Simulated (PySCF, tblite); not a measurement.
**C₈H₁₃OP: geometry, infrared bands and NMR shifts**

What infrared bands and NMR shifts should C₈H₁₃OP (`C/C=C/P1CCC=C1OC`) show?

The runs use tblite 0.8.0 and PySCF 2.14.0, with density-fitted response routines of our own; the level of theory stands in each step. All values are computed, except where a source is named. Atoms count from 0, in the outputs and in this text.

### 1 Starting geometry

23 atoms, charge 0, multiplicity 1; geometry from: force field or distance geometry start.

Bonds of the start (Å): C0–C1 1.51, C1–C2 1.33, C2–P3 1.88, P3–C4 1.86, C4–C5 1.53, C5–C6 1.49, C6–C7 1.34, C7–O8 1.37, O8–C9 1.43, C7–P3 1.87, C0–H10 1.09, C0–H11 1.09, C0–H12 1.11, C1–H13 1.08, C2–H14 1.09, C4–H15 1.09, C4–H16 1.10, C5–H17 1.09, C5–H18 1.11, C6–H19 1.08, C9–H20 1.09, C9–H21 1.09, C9–H22 1.09.

### 2 Geometry optimisation with GFN2-xTB

The job: settings as JSON, then the geometry in Å.

```
{"job": {"kind": "relax", "xc": "GFN2-xTB", "basis": "xTB"}, "charge": 0, "multiplicity": 1}
C      3.620000    -1.084000     0.863000
C      2.643700    -0.594100    -0.181400
C      1.325800    -0.643800    -0.020100
P      0.224300    -0.018300    -1.404700
C      0.210200     1.791900    -0.993200
C     -0.765500     1.985500     0.163600
C     -1.748900     0.859500     0.156100
C     -1.421000    -0.229600    -0.551300
O     -2.104000    -1.407300    -0.715400
C     -3.364700    -1.509900    -0.046900
H      4.229400    -1.883600     0.449100
H      4.263400    -0.264600     1.174600
H      3.099500    -1.465400     1.764200
H      3.095400    -0.207400    -1.087600
H      0.875300    -1.039300     0.885900
H     -0.169700     2.324500    -1.870600
H      1.206400     2.195300    -0.773300
H     -1.272300     2.945000     0.072500
H     -0.225700     1.992300     1.129200
H     -2.649100     0.943200     0.752800
H     -3.786600    -2.485000    -0.276000
H     -3.235500    -1.437900     1.035700
H     -4.055000    -0.740000    -0.398100
```

The run is started by

```sh
> OMP_NUM_THREADS=1 python probes_run.py task.json out
```

One launch serves the whole session: the jobs run in the order shown.

Standard output:

```text
step      E/eV     max force
  0    -824.14287    0.992
  1    -824.18819    0.527
  2    -824.20756    0.326
  3    -824.21897    0.331
  4    -824.22851    0.298
  5    -824.23741    0.269
  6    -824.24504    0.228
  7    -824.24941    0.155
  8    -824.25208    0.103
  9    -824.25374    0.094
 10    -824.25486    0.084
 11    -824.25574    0.071
 12    -824.25659    0.061
 13    -824.25744    0.064
 14    -824.25831    0.061
 15    -824.25905    0.059
 16    -824.25960    0.047
 17    -824.26003    0.047
 18    -824.26046    0.050
 19    -824.26091    0.050
 20    -824.26131    0.043
 21    -824.26160    0.032
 22    -824.26183    0.035
 23    -824.26207    0.035
 24    -824.26232    0.036
 25    -824.26252    0.033
 26    -824.26263    0.023
 27    -824.26272    0.020
 28    -824.26282    0.026
 29    -824.26294    0.029
 30    -824.26304    0.022
 31    -824.26313    0.023
 32    -824.26323    0.021
 33    -824.26335    0.028
 34    -824.26346    0.023
 35    -824.26355    0.019
 36    -824.26361    0.018
 37    -824.26368    0.020
 38    -824.26376    0.021
 39    -824.26382    0.019
 40    -824.26387    0.014
 41    -824.26392    0.016
 42    -824.26399    0.022
 43    -824.26407    0.027
 44    -824.26414    0.025
 45    -824.26421    0.019
 46    -824.26427    0.023
 47    -824.26435    0.023
 48    -824.26442    0.028
 49    -824.26450    0.023
 50    -824.26457    0.022
 51    -824.26464    0.024
 52    -824.26472    0.024
 53    -824.26480    0.031
 54    -824.26489    0.027
 55    -824.26500    0.031
 56    -824.26512    0.027
 57    -824.26523    0.031
 58    -824.26533    0.032
 59    -824.26543    0.025
 60    -824.26551    0.024
 61    -824.26557    0.014
 62    -824.26560    0.013
 63    -824.26562    0.014
 64    -824.26565    0.016
 65    -824.26567    0.011
 66    -824.26569    0.010
 67    -824.26571    0.013
 68    -824.26574    0.017
 69    -824.26578    0.017
 70    -824.26582    0.012
 71    -824.26584    0.013
 72    -824.26587    0.014
 73    -824.26591    0.016
 74    -824.26594    0.014
 75    -824.26598    0.011
 76    -824.26600    0.012
 77    -824.26602    0.012
 78    -824.26604    0.009
```

Relaxation path: (not every step is listed)

| step | energy from step 0 (eV) | largest force (eV/Å) |
| --- | --- | --- |
| 0 | 0.0000 | 0.9923 |
| 1 | -0.0453 | 0.5275 |
| 2 | -0.0647 | 0.3264 |
| 3 | -0.0761 | 0.3311 |
| 4 | -0.0856 | 0.2981 |
| 5 | -0.0945 | 0.2694 |
| 6 | -0.1022 | 0.2281 |
| 7 | -0.1065 | 0.1548 |
| 8 | -0.1092 | 0.1032 |
| 14 | -0.1154 | 0.0609 |
| 20 | -0.1184 | 0.0429 |
| 26 | -0.1198 | 0.0230 |
| 32 | -0.1204 | 0.0206 |
| 38 | -0.1209 | 0.0214 |
| 44 | -0.1213 | 0.0249 |
| 50 | -0.1217 | 0.0216 |
| 56 | -0.1223 | 0.0274 |
| 62 | -0.1227 | 0.0135 |
| 68 | -0.1229 | 0.0172 |
| 73 | -0.1230 | 0.0160 |
| 74 | -0.1231 | 0.0145 |
| 75 | -0.1231 | 0.0114 |
| 76 | -0.1231 | 0.0122 |
| 77 | -0.1232 | 0.0119 |
| 78 | -0.1232 | 0.0089 |

Close pairs (by a distance rule), those that changed most:

| bond | before (Å) | after (Å) | change (Å) |
| --- | --- | --- | --- |
| C2–P3 | 1.877 | 1.830 | -0.046 |
| P3–C7 | 1.865 | 1.837 | -0.028 |
| O8–C9 | 1.431 | 1.407 | -0.024 |
| C0–H12 | 1.108 | 1.087 | -0.021 |
| C0–C1 | 1.511 | 1.491 | -0.020 |
| P3–C4 | 1.856 | 1.873 | +0.017 |
| C7–O8 | 1.371 | 1.355 | -0.016 |
| C5–H18 | 1.106 | 1.096 | -0.011 |

The next job starts from the end point, and lists it.

### 3 Vibrational analysis with GFN2-xTB

The job: settings as JSON, then the geometry in Å.

```
{"job": {"kind": "ir", "xc": "GFN2-xTB", "basis": "xTB"}, "charge": 0, "multiplicity": 1}
C      3.513686    -1.089638     0.892376
C      2.587009    -0.599402    -0.168181
C      1.262934    -0.638253    -0.092782
P      0.195295    -0.028349    -1.448708
C      0.187025     1.796755    -1.027498
C     -0.733139     2.009828     0.179130
C     -1.720479     0.881195     0.199128
C     -1.393419    -0.177233    -0.538252
O     -2.037857    -1.355642    -0.719001
C     -3.253407    -1.528545    -0.031718
H      4.149904    -1.880340     0.495004
H      4.164845    -0.282442     1.228147
H      2.962193    -1.477377     1.745685
H      3.061372    -0.177637    -1.046249
H      0.771020    -1.083618     0.764262
H     -0.212677     2.317798    -1.901577
H      1.201115     2.157757    -0.856960
H     -1.241332     2.975085     0.114844
H     -0.153717     2.006979     1.108858
H     -2.604379     0.964035     0.811846
H     -3.615443    -2.519942    -0.297604
H     -3.107591    -1.468935     1.052195
H     -3.987711    -0.775096    -0.334992
```

Standard output:

```text
mode    cm-1     km/mol
  1     -43.8      0.03
  2      55.6      0.86
  3      74.9      1.67
  4     127.1      3.28
  5     155.8      0.45
  6     160.9      1.22
  7     191.9      0.15
  8     197.4      1.88
  9     252.1      1.51
 10     261.6      0.26
 11     278.5      0.36
 12     356.8      0.91
 13     403.0      2.92
 14     470.2     10.58
 15     512.3      6.13
 16     606.2      3.69
 17     681.9      4.06
 18     687.3     12.89
 19     719.4      6.41
 20     749.4      9.65
 21     782.8     16.78
 22     806.5     19.24
 23     946.5      3.91
 24     966.1      1.35
 25     980.0     11.39
 26     987.5     19.43
 27    1020.5     26.09
 28    1031.9      0.30
 29    1084.6      7.88
 30    1099.8     11.53
 31    1109.8      0.16
 32    1123.6      2.80
 33    1142.0     55.23
 34    1160.5     10.84
 35    1188.8    140.83
 36    1207.8      6.42
 37    1233.5      4.00
 38    1255.2     19.19
 39    1280.0      0.61
 40    1297.8      1.90
 41    1397.7      3.15
 42    1398.7      0.20
 43    1444.0      1.30
 44    1465.4      5.03
 45    1474.7      4.08
 46    1480.7      7.99
 47    1481.1      3.39
 48    1483.9      4.79
 49    1675.1     56.53
 50    1680.7     86.21
 51    2916.9     25.34
 52    2926.3     40.35
 53    2943.9     29.46
 54    2951.2     34.54
 55    2961.4     55.57
 56    2988.4     17.31
 57    2994.9     24.80
 58    3009.9     36.24
 59    3017.3     13.74
 60    3029.8     16.41
 61    3034.1      0.42
 62    3046.9     66.97
 63    3083.3     62.22
```

The strongest bands and the atoms that carry them (share of the mass-weighted mode):

| cm⁻¹ | km/mol | atoms |
| --- | --- | --- |
| 1142 | 55.2 | H18 12 %, O8 12 %, H17 10 %, C9 10 % |
| 1189 | 140.8 | C7 36 %, O8 26 % |
| 1675 | 56.5 | C1 45 %, C2 33 % |
| 1681 | 86.2 | C7 43 %, C6 36 % |
| 2926 | 40.4 | H21 58 %, H22 34 % |
| 2961 | 55.6 | H17 76 %, H15 10 % |
| 3047 | 67.0 | H13 58 %, H12 34 % |
| 3083 | 62.2 | H19 92 % |

### 4 NMR shieldings: PBE0/pcSseg-1

Same as in step 3 but for these lines:

```diff
@@ -1,2 +1,2 @@
-{"job": {"kind": "ir", "xc": "GFN2-xTB", "basis": "xTB"}, "charge": 0, "multiplicity": 1}
+{"job": {"kind": "nmr", "xc": "PBE0", "basis": "pcSseg-1"}, "charge": 0, "multiplicity": 1}
 C      3.513686    -1.089638     0.892376
```

With the program's defaults for keys left out, this is: GIAO PBE0/pcSseg-1 NMR shielding, non-relativistic, gas phase.

Standard output:

```text
coarse grid: 19464 points
cycle   1  E = -728.3990728418  dE =  1.370e+00  |g| = 5.869e-01  |ddm| = 4.445e+00
cycle   2  E = -728.3696949690  dE =  2.938e-02  |g| = 7.187e-01  |ddm| = 1.157e+00
cycle   3  E = -728.4753119636  dE = -1.056e-01  |g| = 1.021e-01  |ddm| = 6.648e-01
cycle   4  E = -728.4767942613  dE = -1.482e-03  |g| = 4.703e-02  |ddm| = 1.027e-01
cycle   5  E = -728.4772456915  dE = -4.514e-04  |g| = 1.493e-02  |ddm| = 5.654e-02
cycle   6  E = -728.4773000974  dE = -5.441e-05  |g| = 5.095e-03  |ddm| = 2.163e-02
cycle   7  E = -728.4773064389  dE = -6.341e-06  |g| = 1.095e-03  |ddm| = 6.059e-03
final grid: 182640 points
cycle   8  E = -728.5502425518  dE = -4.637e-05  |g| = 1.380e-02  |ddm| = 4.421e-02
cycle   9  E = -728.5501965541  dE =  4.600e-05  |g| = 2.058e-02  |ddm| = 2.639e-02
cycle  10  E = -728.5502820822  dE = -8.553e-05  |g| = 2.723e-03  |ddm| = 1.769e-02
cycle  11  E = -728.5502838123  dE = -1.730e-06  |g| = 4.103e-04  |ddm| = 2.981e-03
cycle  12  E = -728.5502838432  dE = -3.096e-08  |g| = 2.016e-04  |ddm| = 5.360e-04
cycle  13  E = -728.5502838523  dE = -9.093e-09  |g| = 5.207e-05  |ddm| = 2.115e-04
cycle  14  E = -728.5502838529  dE = -6.296e-10  |g| = 1.917e-05  |ddm| = 7.413e-05
converged SCF energy = -728.5502838529

GIAO shielding tensors (ppm)
atom      isotropic    diamagn.    paramagn.     s11        s22        s33       span
  0 C      161.888     247.285     -85.397    148.074    151.793    185.799     37.725
  1 C       39.081     257.004    -217.923    -85.190     44.674    157.759    242.949
  2 C       42.796     262.786    -219.989    -62.225     63.354    127.260    189.485
  3 P      348.286     967.656    -619.370    292.265    361.008    391.585     99.320
  4 C      150.339     253.367    -103.028    127.733    153.399    169.886     42.153
  5 C      151.864     248.365     -96.500    124.348    157.303    173.942     49.595
  6 C       80.326     258.921    -178.595      1.704     86.554    152.722    151.018
  7 C        9.989     262.232    -252.244    -75.435     37.689     67.712    143.146
  8 O      222.468     399.332    -176.865    106.900    242.389    318.113    211.213
  9 C      128.655     244.232    -115.577     98.105    107.336    180.524     82.418
 10 H       29.630      26.494       3.136     25.896     27.237     35.758      9.862
 11 H       29.751      27.718       2.033     25.964     27.657     35.631      9.668
 12 H       29.859      30.098      -0.239     26.132     29.865     33.581      7.450
 13 H       25.550      33.493      -7.943     21.997     23.690     30.964      8.967
 14 H       25.226      36.144     -10.917     20.922     24.287     30.470      9.548
 15 H       29.521      31.808      -2.288     24.519     27.748     36.296     11.776
 16 H       30.194      32.679      -2.485     26.754     28.159     35.669      8.915
 17 H       29.169      29.864      -0.695     24.002     27.301     36.204     12.202
 18 H       28.772      31.885      -3.113     25.407     26.674     34.235      8.829
 19 H       26.821      33.542      -6.720     24.034     26.512     29.918      5.884
 20 H       27.607      27.556       0.051     23.545     25.667     33.608     10.063
 21 H       28.141      30.173      -2.032     24.994     25.895     33.534      8.540
 22 H       28.197      27.929       0.268     25.122     25.538     33.930      8.808
```

Run time: 68 s. Hardware: 1 thread of Arm Neoverse V1, shared host; peak memory 1.1 GiB.

Shifts follow as δ = σ(reference) − σ, with reference shieldings (ppm) from runs at the same level and on the same kind of geometry: 1H TMS 31.72, 13C TMS 186.9, 17O H2O 336.1, 31P H3PO4 318.4. The references are single molecules in the gas phase, so shifts against H2O, NH3, PH3, H3PO4 or CFCl3 are not on the usual liquid scales and can be off by tens of ppm. Atoms listed in one row are averaged.

| atoms | environment | σ (ppm) | δ (ppm) | δ scaled to CDCl3 |
| --- | --- | --- | --- | --- |
| C7 | alkene carbon bearing oxygen | 10.0 | 176.9 | 170.8 |
| C1 | alkene CH | 39.1 | 147.8 | 142.4 |
| C2 | alkene CH | 42.8 | 144.1 | 138.8 |
| C6 | β carbon of an enol-ether or enamine type C=C | 80.3 | 106.6 | 102.1 |
| C9 | methyl carbon bonded to O | 128.7 | 58.3 | 55.0 |
| C4 | sp3 CH2 bonded to P | 150.3 | 36.6 | 33.8 |
| C5 | allylic sp3 CH2 | 151.9 | 35.1 | 32.3 |
| C0 | allylic methyl carbon | 161.9 | 25.0 | 22.5 |
| H14 | hydrogen on an alkene CH | 25.23 | 6.49 | 6.22 |
| H13 | hydrogen on an alkene CH | 25.55 | 6.17 | 5.92 |
| H19 | hydrogen on a β carbon of an enol-ether or enamine type C=C | 26.82 | 4.90 | 4.72 |
| H20, H21, H22 | hydrogen on a methyl carbon bonded to O | 27.98 | 3.74 | 3.63 |
| H17, H18 | hydrogen on an allylic sp3 CH2 | 28.97 | 2.75 | 2.69 |
| H10, H11, H12 | hydrogen on an allylic methyl carbon | 29.75 | 1.97 | 1.96 |
| H15, H16 | hydrogen on an sp3 CH2 bonded to P | 29.86 | 1.86 | 1.86 |
| P3 | phosphorus bonded to 3 C, in a 5-membered ring | 348.3 | -29.9 | – |
| O8 | ether oxygen | 222.5 | 113.6 | – |

The scaled column applies a straight-line fit of computed shieldings to shifts measured in CDCl3 (root-mean-square error 0.16 ppm for H, 1.9 ppm for C).

Charges from the same density, by scheme (e):

| atoms | Mulliken | IAO | Hirshfeld | ESP fit |
| --- | --- | --- | --- | --- |
| C0 | -0.21 | -0.42 | -0.12 | -0.54 |
| C1 | -0.19 | -0.12 | -0.04 | 0.00 |
| C2 | -0.34 | -0.36 | -0.11 | -0.09 |
| P3 | 0.48 | 0.50 | 0.14 | -0.34 |
| C4 | -0.41 | -0.43 | -0.11 | 0.02 |
| C5 | -0.14 | -0.25 | -0.07 | -0.27 |
| C6 | -0.19 | -0.26 | -0.09 | -0.32 |
| C7 | -0.08 | 0.00 | 0.01 | 0.43 |
| O8 | -0.47 | -0.32 | -0.11 | -0.28 |
| C9 | -0.03 | -0.21 | -0.03 | -0.14 |

Mayer bond orders: C0–C1 1.06, C1–C2 1.88, C2–P3 0.94, P3–C4 0.97, C4–C5 1.01, C5–C6 1.03, C6–C7 1.73, C7–O8 1.02, O8–C9 0.91, C7–P3 0.95.

Ring of atoms P3, C4, C5, C6, C7: NICS(0) -4.0, NICS(1) -3.3, NICS(1)zz -2.0 ppm (means of both faces).

### 5 Summary of results

```
                                                              quantity                                                   value
                             strongest single infrared mode (GFN2-xTB)                                   1189 cm⁻¹, 141 km/mol
                                          zero-point energy (GFN2-xTB)                                          118.0 kcal/mol
                                13C shifts against TMS (PBE0/pcSseg-1)  176.9, 147.8, 144.1, 106.6, 58.3, 36.6, 35.1, 25.0 ppm
1H shifts against TMS (PBE0/pcSseg-1, means over atoms taken as alike)            6.49, 6.17, 4.90, 3.74, 2.75, 1.97, 1.86 ppm
                              31P shifts against H3PO4 (PBE0/pcSseg-1)                                               -29.9 ppm
                                17O shifts against H2O (PBE0/pcSseg-1)                                               113.6 ppm
```

In words: Relaxing lowered the energy by 0.123 eV in 78 steps; the close pair that moved most is C2–P3, from 1.877 to 1.830 Å. The lowest mode is imaginary (44i cm⁻¹), so the xTB geometry is not a minimum. The strongest single mode, at 1189 cm⁻¹, is spread over many atoms; the largest shares are those of C7, O8. GFN2-xTB is a fitted tight-binding method: band positions and strengths are rough. Its intensities can rank the bands wrongly. At PBE0/pcSseg-1: Shielding is most anisotropic at C1 (span 243 ppm, paramagnetic term -218 ppm).
